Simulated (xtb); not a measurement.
# C2H8S2Si (Si(SH)2Me2): GFN2-xTB

What is the energy change on altering one bond length of C2H8S2Si (Si(SH)2Me2) at GFN2-xTB? 

Program for the calculation: xtb 6.7.1.

16 further runs of the same task are left out: 16 set aside as unsound or not needed.

## Step 1: The system as given

C2H8S2Si has 13 atoms, charge 0, and is taken as a singlet. As SMILES, `C[Si](C)(S)S`. Geometry: relaxed at GFN2-xTB. This is one conformer, not always the lowest.

Bond lengths: Si1–S2 2.176 Å, Si1–S4 2.176 Å, Si1–C6 1.896 Å, Si1–C10 1.896 Å, S2–H3 1.324 Å, S4–H5 1.325 Å, C6–H7 1.087 Å, C6–H8 1.086 Å, C6–H9 1.086 Å, C10–H11 1.086 Å, C10–H12 1.087 Å, C10–H13 1.085 Å. Some angles: S2–Si1–S4 109.5°, S2–Si1–C6 105.7°, S2–Si1–C10 110.7°, S4–Si1–C6 110.7°, S4–Si1–C10 105.7°, C6–Si1–C10 114.5°, Si1–S2–H3 96.1°, Si1–S4–H5 96.1°, Si1–C6–H7 111.4°, Si1–C6–H8 110.6°.

## Step 2: Energy and forces at GFN2-xTB

Contents of detailed.inp:

```
$chrg 0
$spin 0
$end
```

Contents of coord:

```
$coord
      0.355627559393     -0.002834589187      0.252524102034  si
      0.356288963537      0.119468485599      4.362205991564  s
      1.776323659887     -1.914935071128      4.688353823413  h
      4.231285765650     -0.153823706545     -1.113691194287  s
      5.031074553375      1.863799082196      0.133093410957  h
     -1.244365755805      3.022201196592     -0.807423281269  c
     -0.355911018312      4.672876966452      0.032276522209  h
     -3.218468151895      3.030251429882     -0.249009211442  h
     -1.157041511586      3.226234926267     -2.847722783505  h
     -1.204379151008     -3.003851955921     -0.927439787444  c
     -3.113153714970     -3.177574478558     -0.193791414080  h
     -0.151688316024     -4.671478569120     -0.353303196260  h
     -1.305630676765     -3.010295922006     -2.976110776412  h
$end
```

Run with:

```bash
xtb coord --grad -I detailed.inp --gfn2 > coord.out
```

The log of the run:

```text
* xtb version 6.7.1
[...]
          :  # basis functions                  46          :
[...]
          :  # electrons                        32          :
[...]
          :  Hamiltonian                  GFN2-xTB          :
[...]
          :  net charge                          0          :
          :  unpaired electrons                  0          :
[...]
   *** convergence criteria satisfied after 12 iterations ***
[...]
         ::                     SUMMARY                     ::
         :::::::::::::::::::::::::::::::::::::::::::::::::::::
         :: total energy             -16.616406603140 Eh    ::
         :: gradient norm              0.000544411676 Eh/a0 ::
         :: HOMO-LUMO gap              4.766951206282 eV    ::
         ::.................................................::
         :: SCC energy               -16.778745381191 Eh    ::
         :: -> isotropic ES            0.032824138215 Eh    ::
         :: -> anisotropic ES          0.001967528025 Eh    ::
         :: -> anisotropic XC          0.007682447684 Eh    ::
         :: -> dispersion             -0.009824001646 Eh    ::
         :: repulsion energy           0.162338778050 Eh    ::
         :: add. restraining           0.000000000000 Eh    ::
         :: total charge               0.000000000000 e     ::
         :::::::::::::::::::::::::::::::::::::::::::::::::::::
[...]
        16        2.0000           -0.3826556             -10.4126 (HOMO)
        17                         -0.2074734              -5.6456 (LUMO)
[...]
     #   Z          covCN         q      C6AA      α(0)
     1  14 si       3.495     0.552    99.465    19.310
     2  16 s        1.796    -0.395   158.468    21.188
     3   1 h        0.923     0.169     1.273     1.765
     4  16 s        1.796    -0.395   158.477    21.189
     5   1 h        0.923     0.168     1.274     1.765
     6   6 c        3.650    -0.196    24.721     7.142
     7   1 h        0.925     0.053     2.284     2.364
     8   1 h        0.925     0.046     2.367     2.406
     9   1 h        0.925     0.047     2.359     2.402
    10   6 c        3.650    -0.196    24.721     7.142
    11   1 h        0.925     0.047     2.361     2.403
    12   1 h        0.925     0.053     2.285     2.364
    13   1 h        0.925     0.046     2.365     2.405
[...]
     #   Z sym  total        # sym  WBO       # sym  WBO       # sym  WBO
 ---------------------------------------------------------------------------
     1  14 si   3.732 --     2 s    0.925     4 s    0.924    10 c    0.895
                             6 c    0.895
     2  16 s    2.047 --     3 h    0.952     1 si   0.925
     3   1 h    0.972 --     2 s    0.952
     4  16 s    2.047 --     5 h    0.952     1 si   0.924
     5   1 h    0.972 --     4 s    0.952
     6   6 c    3.988 --     8 h    0.985     9 h    0.985     7 h    0.980
                             1 si   0.895
     7   1 h    0.997 --     6 c    0.980
     8   1 h    0.998 --     6 c    0.985
     9   1 h    0.998 --     6 c    0.985
    10   6 c    3.988 --    13 h    0.985    11 h    0.985    12 h    0.980
                             1 si   0.895
[...]
molecular dipole:
                 x           y           z       tot (Debye)
 q only:       -0.427       0.003      -0.301
   full:       -0.627       0.004      -0.442       1.951
molecular quadrupole (traceless):
[...]
          | TOTAL ENERGY              -16.616406603140 Eh   |
          | GRADIENT NORM               0.000544411676 Eh/α |
          | HOMO-LUMO GAP               4.766951206282 eV   |
           -------------------------------------------------
[...]
```

Standard error:

```text
normal termination of xtb
```

Run time: 0.043 s. Hardware: 1 thread of Intel Xeon 6975P-C (Granite Rapids), shared host.

## Step 3: The distorted shape, same level

Contents of coord:

```
$coord angs
    -0.2574380     0.7044440    -0.1094150  Si
    -0.2570880     0.7691640     2.0653350  S
     0.4943620    -0.3073960     2.2379250  H
     1.7934720     0.6245440    -0.8323850  S
     2.2167020     1.6922240    -0.1726150  H
    -1.1041180     2.3052240    -0.6703150  C
    -0.6339680     3.1787240    -0.2259650  H
    -2.1487680     2.3094840    -0.3748150  H
    -1.0579080     2.4131940    -1.7499950  H
    -1.0829580    -0.8836260    -0.7338250  C
    -2.0930380    -0.9755560    -0.3455950  H
    -0.0802700    -2.4720400    -0.1869600  H
    -1.1365380    -0.8870360    -1.8179350  H
$end
```

Run with:

```bash
xtb coord --chrg 0 --grad --json | tee out.txt
```

The log of the run, shortened:

```text
* xtb version 6.7.1
[...]
          :  # basis functions                  46          :
[...]
          :  # electrons                        32          :
[...]
          :  Hamiltonian                  GFN2-xTB          :
[...]
          :  net charge                          0          :
          :  unpaired electrons                  0          :
[...]
   *** convergence criteria satisfied after 14 iterations ***
[...]
         ::                     SUMMARY                     ::
         :::::::::::::::::::::::::::::::::::::::::::::::::::::
         :: total energy             -16.502067106194 Eh    ::
         :: gradient norm              0.079255659792 Eh/a0 ::
         :: HOMO-LUMO gap              2.000693173789 eV    ::
         ::.................................................::
         :: SCC energy               -16.646861002636 Eh    ::
         :: -> isotropic ES            0.031849357992 Eh    ::
         :: -> anisotropic ES          0.001806029034 Eh    ::
         :: -> anisotropic XC          0.007813803946 Eh    ::
         :: -> dispersion             -0.010486021465 Eh    ::
         :: repulsion energy           0.144793896441 Eh    ::
         :: add. restraining           0.000000000000 Eh    ::
         :: total charge               0.000000000000 e     ::
         :::::::::::::::::::::::::::::::::::::::::::::::::::::
[...]
        16        2.0000           -0.3811595             -10.3719 (HOMO)
        17                         -0.3076353              -8.3712 (LUMO)
[...]
molecular dipole:
                 x           y           z       tot (Debye)
 q only:       -0.616       0.216      -0.414
   full:       -0.792       0.224      -0.530       2.488
molecular quadrupole (traceless):
[...]
          | TOTAL ENERGY              -16.502067106194 Eh   |
          | GRADIENT NORM               0.079255659792 Eh/α |
          | HOMO-LUMO GAP               2.000693173789 eV   |
           -------------------------------------------------
[...]
```

Standard error:

```text
normal termination of xtb
```

It took 0.042 s on 1 thread of Intel Xeon 6975P-C (Granite Rapids), shared host.

## Step 4: Results

At GFN2-xTB:

```
                                                           quantity          value
                                          first shape: total energy   -16.61641 Eh
                                         first shape: dipole moment         1.95 D
                                           first shape: HOMO energy      -10.41 eV
                                           first shape: LUMO energy       -5.65 eV
                                         first shape: HOMO–LUMO gap        4.77 eV
                                     first shape: dispersion energy  -25.79 kJ/mol
                              first shape: largest force on an atom     0.013 eV/Å
                        first shape: mean polarisability (D4 model)     93.8 bohr³
                                      distorted shape: total energy   -16.50207 Eh
                                     distorted shape: dipole moment         2.49 D
                                       distorted shape: HOMO energy      -10.37 eV
                                       distorted shape: LUMO energy       -8.37 eV
                                     distorted shape: HOMO–LUMO gap        2.00 eV
                                 distorted shape: dispersion energy  -27.53 kJ/mol
                          distorted shape: largest force on an atom     3.497 eV/Å
                    distorted shape: mean polarisability (D4 model)     98.7 bohr³
energy change with the C10–H12 bond stretched from 1.087 to 1.956 Å       3.111 eV
```

In words: With the C10–H12 bond stretched from 1.087 to 1.956 Å the energy rises by 3.11 eV (72 kcal/mol). Mulliken charges (first shape) run from -0.40 on S4 to +0.55 on Si1.
